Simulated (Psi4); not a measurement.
# ZrO2 (SMILES [O]=[Zr]=[O]): BLYP/def2-TZVP (core potential)

Aim: the vertical singlet–triplet gap of ZrO2 at BLYP/def2-TZVP (core potential), from 2 runs. 

The results are computed with Psi4 1.11.

### Step 1. Starting point

ZrO2 has 3 atoms, charge 0, and is taken as a singlet. As SMILES, `[O]=[Zr]=[O]`. Geometry: relaxed at PBE0-D4/def2-TZVP.

Bond lengths: O1–Zr2 1.761 Å, Zr2–O3 1.761 Å. Angles: O1–Zr2–O3 107.9°.

### Step 2. Energy and forces at BLYP/def2-TZVP (core potential)

Input file input.json:

```json
{
  "schema_name": "qcschema_input",
  "schema_version": 1,
  "molecule": {
    "schema_name": "qcschema_molecule",
    "schema_version": 2,
    "symbols": ["O", "Zr", "O"],
    "geometry": [1.23682575, 2.36688197, 0.73396963, 0.65856955, -0.91028107, 0.66480565, -1.8953953, -1.4566009, -1.3985863],
    "molecular_charge": 0,
    "molecular_multiplicity": 1,
    "fix_symmetry": "c1",
    "fix_com": true,
    "fix_orientation": true
  },
  "driver": "gradient",
  "model": {
    "method": "blyp",
    "basis": "def2-TZVP"
  },
  "keywords": {
    "puream": true,
    "e_convergence": 1e-09,
    "d_convergence": 1e-08,
    "scf_type": "pk",
    "dft_radial_points": 99,
    "dft_spherical_points": 590,
    "scf_properties": ["DIPOLE", "WIBERG_LOWDIN_INDICES", "MAYER_INDICES"]
  }
}
```

Command:

```sh
psi4 --qcschema input.json -n 1 --memory 1600MB
```

stdout:

```text
[...]
    !!!  WARNING: ECP capability is in beta. Please check occupations closely.  !!!
[...]
  Running in c1 symmetry.
[...]
  Nuclear repulsion =   69.572827836937932
[...]
  Multiplicity = 1
[...]
  Nalpha       = 14
  Nbeta        = 14
[...]
    Number of basis functions: 102
[...]
   @RKS iter   1:  -196.61780128015403    3.57464e-01   1.56398e-02 ADIIS/DIIS
[...]
   @RKS iter  13:  -197.59172163669331   -1.69962e-11   4.76110e-09 DIIS
[...]
    Orbital Energies [Eh]
    ---------------------
    Doubly Occupied:
       1A    -18.711576     2A    -18.711574     3A     -1.978396
       4A     -1.176375     5A     -1.169633     6A     -1.160313
       7A     -0.734358     8A     -0.720736     9A     -0.267854
      10A     -0.260244    11A     -0.256790    12A     -0.241770
      13A     -0.225061    14A     -0.191968
[...]
  @RKS Final Energy:  -197.59172163669331
   => Energetics <=
    Nuclear Repulsion Energy =             69.5728278369379325
    One-Electron Energy =                -426.1516314644908334
    Two-Electron Energy =                 182.1420581994061081
    DFT Exchange-Correlation Energy =     -23.1549762085464828
    Empirical Dispersion Energy =           0.0000000000000000
    VV10 Nonlocal Energy =                  0.0000000000000000
    Total Energy =                       -197.5917216366933076
[...]
 Multipole Moments:
 ------------------------------------------------------------------------------------
     Multipole            Electronic (a.u.)      Nuclear  (a.u.)        Total (a.u.)
 ------------------------------------------------------------------------------------
 L = 1.  Multiply by 2.5417464519 to convert [e a0] to [Debye]
 Dipole X            :         -1.1814374            2.6342782            1.4528408
 Dipole Y            :          1.6329643           -3.6411243           -2.0081600
 Dipole Z            :         -1.1942717            2.6607344            1.4664628
 Magnitude           :                                                    2.8799246
[...]
  -Total Gradient:
     Atom            X                  Y                   Z
    ------   -----------------  -----------------  -----------------
       1       -0.003523929808    -0.030189531794     0.000868225202
       2       -0.019892227884     0.027482174208    -0.020077041592
       3        0.023423623767     0.002697010772     0.019216355874
[...]
```

The result, in JSON:

```text
{
 "driver": "gradient",
 "model": {
  "method": "blyp",
  "basis": "def2-TZVP"
 },
 "success": true,
 "return_result": [-0.0035239298077473433, -0.030189531794143354, 0.0008682252016037261, -0.01989222788432657, 0.027482174208392163, -0.020077041592282935, 0.023423623766583274, 0.0026970107717442862, 0.019216355874145857],
 "properties": {
  "calcinfo_nbasis": 102,
  "calcinfo_nmo": 102,
  "calcinfo_nalpha": 14,
  "calcinfo_nbeta": 14,
  "calcinfo_natom": 3,
  "nuclear_repulsion_energy": 69.57282783693793,
  "return_energy": -197.5917216366933,
  "return_gradient": [-0.0035239298077473433, -0.030189531794143354, 0.0008682252016037261, -0.01989222788432657, 0.027482174208392163, -0.020077041592282935, 0.023423623766583274, 0.0026970107717442862, 0.019216355874145857],
  "scf_one_electron_energy": -426.15163146449083,
  "scf_two_electron_energy": 182.1420581994061,
  "scf_xc_energy": -23.154976208546483,
  "scf_dipole_moment": [1.4528408104566344, -2.0081599600045426, 1.466462773576394],
  "scf_total_energy": -197.5917216366933,
  "scf_total_gradient": [-0.0035239298077473433, -0.030189531794143354, 0.0008682252016037261, -0.01989222788432657, 0.027482174208392163, -0.020077041592282935, 0.023423623766583274, 0.0026970107717442862, 0.019216355874145857],
  "scf_iterations": 13
 }
}
```

Run time: 31 s. Hardware: 1 thread of Intel Xeon Platinum 8259CL at 2.50GHz (Skylake/Cascade Lake), shared host; peak memory 0.63 GiB.

### Step 3. The triplet: the energy at UBLYP/def2-TZVP (core potential)

Input file o2zr.inp:

```
memory 1.6 GB

molecule geom {
  0 3
  O      1.23682575     2.36688197     0.73396963
  Zr     0.65856955    -0.91028107     0.66480565
  O     -1.89539530    -1.45660090    -1.39858630
  units bohr
  symmetry c1
  no_reorient
  no_com
}

set {
  basis                def2-TZVP
  reference            uks
  puream               true
  e_convergence        1e-09
  d_convergence        1e-08
  scf_type             pk
  dft_radial_points    99
  dft_spherical_points 590
  maxiter              100
}

e, wfn = energy('blyp', return_wfn=True)
oeprop(wfn, 'MAYER_INDICES', 'MULLIKEN_CHARGES', 'LOWDIN_CHARGES', title='BLYP')
```

Command:

```sh
psi4 -n 1 o2zr.inp o2zr.out
```

o2zr.out (excerpt; [...] marks lines left out):

```text
[...]
    !!!  WARNING: ECP capability is in beta. Please check occupations closely.  !!!
[...]
  Running in c1 symmetry.
[...]
  Nuclear repulsion =   69.572827836937932
[...]
  Multiplicity = 3
[...]
  Nalpha       = 15
  Nbeta        = 13
[...]
    Number of basis functions: 102
[...]
   @UKS iter   1:  -197.02848193279925   -5.32170e-02   1.10230e-02 DIIS/ADIIS
[...]
   @UKS iter  16:  -197.52085928672591   -1.16245e-11   8.77929e-09 DIIS
[...]
   @S^2 Observed:                2.007531748E+00
[...]
  @UKS Final Energy:  -197.52085928672591
   => Energetics <=
    Nuclear Repulsion Energy =             69.5728278369379325
    One-Electron Energy =                -424.4845029381500581
    Two-Electron Energy =                 180.4311019996082450
    DFT Exchange-Correlation Energy =     -23.0402861851219889
    Empirical Dispersion Energy =           0.0000000000000000
    VV10 Nonlocal Energy =                  0.0000000000000000
    Total Energy =                       -197.5208592867259085
  UHF NO Occupations:
  HONO-2 :   13  A 1.9968176
  HONO-1 :   14  A 1.0000000
[...]
 Multipole Moments:
 ------------------------------------------------------------------------------------
     Multipole            Electronic (a.u.)      Nuclear  (a.u.)        Total (a.u.)
 ------------------------------------------------------------------------------------
 L = 1.  Multiply by 2.5417464519 to convert [e a0] to [Debye]
 Dipole X            :         -1.9844616            2.6342782            0.6498166
 Dipole Y            :          2.7429519           -3.6411243           -0.8981723
 Dipole Z            :         -2.0048281            2.6607344            0.6559063
 Magnitude           :                                                    1.2880948
[...]
  Mulliken Charges: (a.u.)
   Center  Symbol    Alpha    Beta     Spin     Total
       1     O     4.48373  3.94599  0.53774 -0.42971
       2    ZR     6.03256  5.10800  0.92456  0.85943
       3     O     4.48371  3.94601  0.53770 -0.42972
   Total alpha = 15.00000, Total beta = 13.00000, Total charge = -0.00000
  Lowdin Charges: (a.u.)
   Center  Symbol    Alpha    Beta     Spin     Total
       1     O     4.34762  3.81942  0.52820 -0.16704
       2    ZR     6.30478  5.36114  0.94364  0.33408
       3     O     4.34760  3.81944  0.52816 -0.16704
[...]
```

Wall time 24 s (1 thread of Intel Xeon Platinum 8259CL at 2.50GHz (Skylake/Cascade Lake), shared host); peak memory 0.63 GiB.

### Step 4. Results

At BLYP/def2-TZVP (core potential):

| quantity | value |
| --- | --- |
| singlet: total energy | -197.59172 Eh |
| singlet: dipole moment | 7.32 D |
| singlet: HOMO energy | -5.22 eV |
| singlet: LUMO energy | -3.66 eV |
| singlet: HOMO–LUMO gap | 1.56 eV |
| singlet: largest force on an atom | 2.027 eV/Å |
| triplet: total energy | -197.52086 Eh |
| triplet: dipole moment | 3.27 D |
| triplet: HOMO energy (highest over α and β) | -4.20 eV |
| triplet: ⟨S²⟩ | 2.008 |
| vertical energy of the triplet above the singlet | 1.928 eV |

What this shows: At this shape the triplet lies 1.93 eV (186 kJ/mol) above the singlet. The largest force (singlet) is 2.03 eV/Å: the shape isn't a stationary point for this species at this level. Mulliken charges (triplet) run from -0.43 on O3 to +0.86 on Zr2; they depend strongly on the basis.
